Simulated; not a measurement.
# AlSiNH6O (SMILES O[SiH2][NH][AlH2]) at PBE-QIDH/6-31G(d) (spherical functions)

What is the vertical singlet–triplet gap of AlSiNH6O at PBE-QIDH/6-31G* (spherical functions)? 

The calculation is run with an electronic-structure code.

130 further runs of the same task are left out: 130 set aside as unsound or not needed. Runs told in other sessions of the task aren't counted.

**1. Starting point**

AlSiNH6O: 10 atoms, total charge 0, spin state singlet. As SMILES, `O[SiH2][NH][AlH2]`. Geometry: relaxed at PBE0-D4/def2-TZVP. This is one conformer, not always the lowest.

Bond lengths: O1–Si2 1.650 Å, Si2–N3 1.711 Å, N3–Al4 1.785 Å, O1–H5 0.958 Å, Si2–H6 1.486 Å, Si2–H7 1.491 Å, N3–H8 1.013 Å, Al4–H9 1.580 Å, Al4–H10 1.583 Å. Some angles: O1–Si2–N3 109.6°, Si2–N3–Al4 128.8°, O1–Si2–H6 111.3°, O1–Si2–H7 107.7°, N3–Si2–H6 106.5°, N3–Si2–H7 112.1°, Si2–O1–H5 117.1°, Si2–N3–H8 114.7°, Al4–N3–H8 116.5°, N3–Al4–H9 118.3°.

**2. The energy at PBE-QIDH/6-31G(d) (spherical functions)**

Contents of run.yaml:

```yaml
basis:
  gaussian: {orbitals: 6-31G_st_-spherical.json}
crystal:
  periodic: [false, false, false]
  atoms:
    - {symbol: O, position_ang: [-1.817400, -0.693800, -1.056500]}
    - {symbol: Si, position_ang: [-0.576600, 0.373900, -0.851600]}
    - {symbol: "N", position_ang: [0.693300, -0.382300, 0.009600]}
    - {symbol: Al, position_ang: [1.233300, -0.094800, 1.686300]}
    - {symbol: H, position_ang: [-2.399800, -0.547900, -1.803100]}
    - {symbol: H, position_ang: [-1.000200, 1.543800, -0.039500]}
    - {symbol: H, position_ang: [-0.142800, 0.831300, -2.203200]}
    - {symbol: H, position_ang: [1.159400, -1.127800, -0.493000]}
    - {symbol: H, position_ang: [0.508400, 1.030600, 2.525200]}
    - {symbol: H, position_ang: [2.425400, -0.984200, 2.228700]}
accuracy: high
correlation: {frozen_orbitals: {Al: 5, H: 0, "N": 1, O: 1, Si: 5}}
hamiltonian: {xc: {name: PBE-QIDH}}
output: {orbitals: {seedname: orbitals}}
```

The basis set 6-31G* is read from a file made from the Basis Set Exchange's data (not shown).

On the command line:

```console
dft run run.yaml --threads 1 --pin off --max-ram 3480MiB --events-out events.jsonl --progress --plain --runs-dir runs
```

Log:

```text
Warning: RAYON_NUM_THREADS=1 ignored (pool sized by the plan → 1); use --threads N
Functional definition: PBE-QIDH
  name "PBE-QIDH"
  parameter a = 3^(-1/3)
  parameter c = 1/3
  exchange = (1 - a)*pbe_x + a*exact_x
  correlation = (1 - c)*pbe_c + c*(mp2_os + mp2_ss)
1750 factors; integrals over basis functions are off by at most 4.4e-9 eV
mean field evaluation 1: about -18082.8726 eV, gradient 5.2e1 eV
mean field evaluation 2: about -18082.9615 eV, gradient 5.2e1 eV
mean field evaluation 4: about -18088.1531 eV, gradient 2.6e0 eV
mean field evaluation 8: about -18088.1838 eV, gradient 2.5e-1 eV
mean field evaluation 16: about -18088.1840 eV, gradient 1.4e-5 eV
mean field -18088.18398295 eV, -664.7285007618 hartree, gradient 2.7e-8 eV, S^2 0.000000; 0 other end points of the search recorded, 0 dependent functions left out
12 core orbitals not correlated: weight in the atoms' cores, before any rotation towards them, 1.000 or more for the frozen orbitals, at most 0.000 for the correlated occupied ones
reference -18088.18398441 eV, -664.7285008155 hartree; 12, 12 occupied and 52, 52 virtual orbitals, 1750 factors
second order -14.56958107 eV of doubles, -0.00000000 eV of singles
Total energy: -18093.04051143 eV, -664.9069748917 hartree
```

It took 9.9 s on 1 thread of Arm Neoverse V2, shared host; peak memory 0.26 GiB.

**3. The triplet, same level**

Contents of input.yaml:

```yaml
basis:
  gaussian: {orbitals: 6-31G_st_-spherical.json}
crystal:
  periodic: [false, false, false]
  atoms:
    - {symbol: O, position_ang: [-1.817400, -0.693800, -1.056500]}
    - {symbol: Si, position_ang: [-0.576600, 0.373900, -0.851600]}
    - {symbol: N, position_ang: [0.693300, -0.382300, 0.009600]}
    - {symbol: Al, position_ang: [1.233300, -0.094800, 1.686300]}
    - {symbol: H, position_ang: [-2.399800, -0.547900, -1.803100]}
    - {symbol: H, position_ang: [-1.000200, 1.543800, -0.039500]}
    - {symbol: H, position_ang: [-0.142800, 0.831300, -2.203200]}
    - {symbol: H, position_ang: [1.159400, -1.127800, -0.493000]}
    - {symbol: H, position_ang: [0.508400, 1.030600, 2.525200]}
    - {symbol: H, position_ang: [2.425400, -0.984200, 2.228700]}
magnetization: {spin_polarized: true, initial_magnetization: 2}
hamiltonian: {xc: {name: PBE-QIDH}}
correlation: {frozen_orbitals: {Al: 5, H: 0, "N": 1, O: 1, Si: 5}}
accuracy: high
output: {orbitals: {seedname: orbitals}}
```

The basis set 6-31G* is read from a file made from the Basis Set Exchange's data (not shown).

On the command line:

```console
dft run input.yaml --threads 1 --pin off --max-ram 3480MiB --events-out events.jsonl --progress --plain --runs-dir runs
```

Log:

```text
Warning: RAYON_NUM_THREADS=1 ignored (pool sized by the plan → 1); use --threads N
[... 6 set-up lines as earlier in the session ...]
1750 factors; integrals over basis functions are off by at most 4.4e-9 eV
mean field evaluation 1: about -18075.7054 eV, gradient 3.8e1 eV
mean field evaluation 2: about -18075.8226 eV, gradient 3.8e1 eV
mean field evaluation 4: about -18081.4723 eV, gradient 9.2e0 eV
mean field evaluation 8: about -18082.0469 eV, gradient 1.3e0 eV
mean field evaluation 16: about -18082.8710 eV, gradient 1.7e-1 eV
mean field evaluation 32: about -18082.8662 eV, gradient 5.6e-1 eV
mean field -18082.87181321 eV, -664.5332821246 hartree, gradient 2.9e-8 eV, S^2 2.018133; 3 other end points of the search recorded, 0 dependent functions left out
12 core orbitals not correlated: weight in the atoms' cores, before any rotation towards them, 1.000 or more for the frozen orbitals, at most 0.000 for the correlated occupied ones
reference -18082.87181466 eV, -664.5332821780 hartree; 13, 11 occupied and 51, 53 virtual orbitals, 1750 factors
second order -13.37551899 eV of doubles, -0.00000000 eV of singles
Total energy: -18087.33032099 eV, -664.6971292636 hartree
```

Run time: 18 s. Hardware: 1 thread of Arm Neoverse V2, shared host; peak memory 0.39 GiB.

**4. What came out**

Level: PBE-QIDH/6-31G* (spherical functions), 12 core orbitals frozen.

| quantity | value |
| --- | --- |
| singlet: total energy | -664.90697 Eh |
| singlet: HOMO energy (SCF part's orbitals) | -9.99 eV |
| singlet: LUMO energy (SCF part's orbitals) | 0.70 eV |
| singlet: HOMO–LUMO gap (SCF part's orbitals) | 10.68 eV |
| triplet: total energy | -664.69713 Eh |
| triplet: HOMO energy (SCF part's orbitals) (highest over α and β) | -3.82 eV |
| triplet: ⟨S²⟩ | 2.018 |
| vertical energy of the triplet above the singlet | 5.710 eV |

In words: At this shape the triplet lies 5.71 eV (132 kcal/mol) above the singlet.
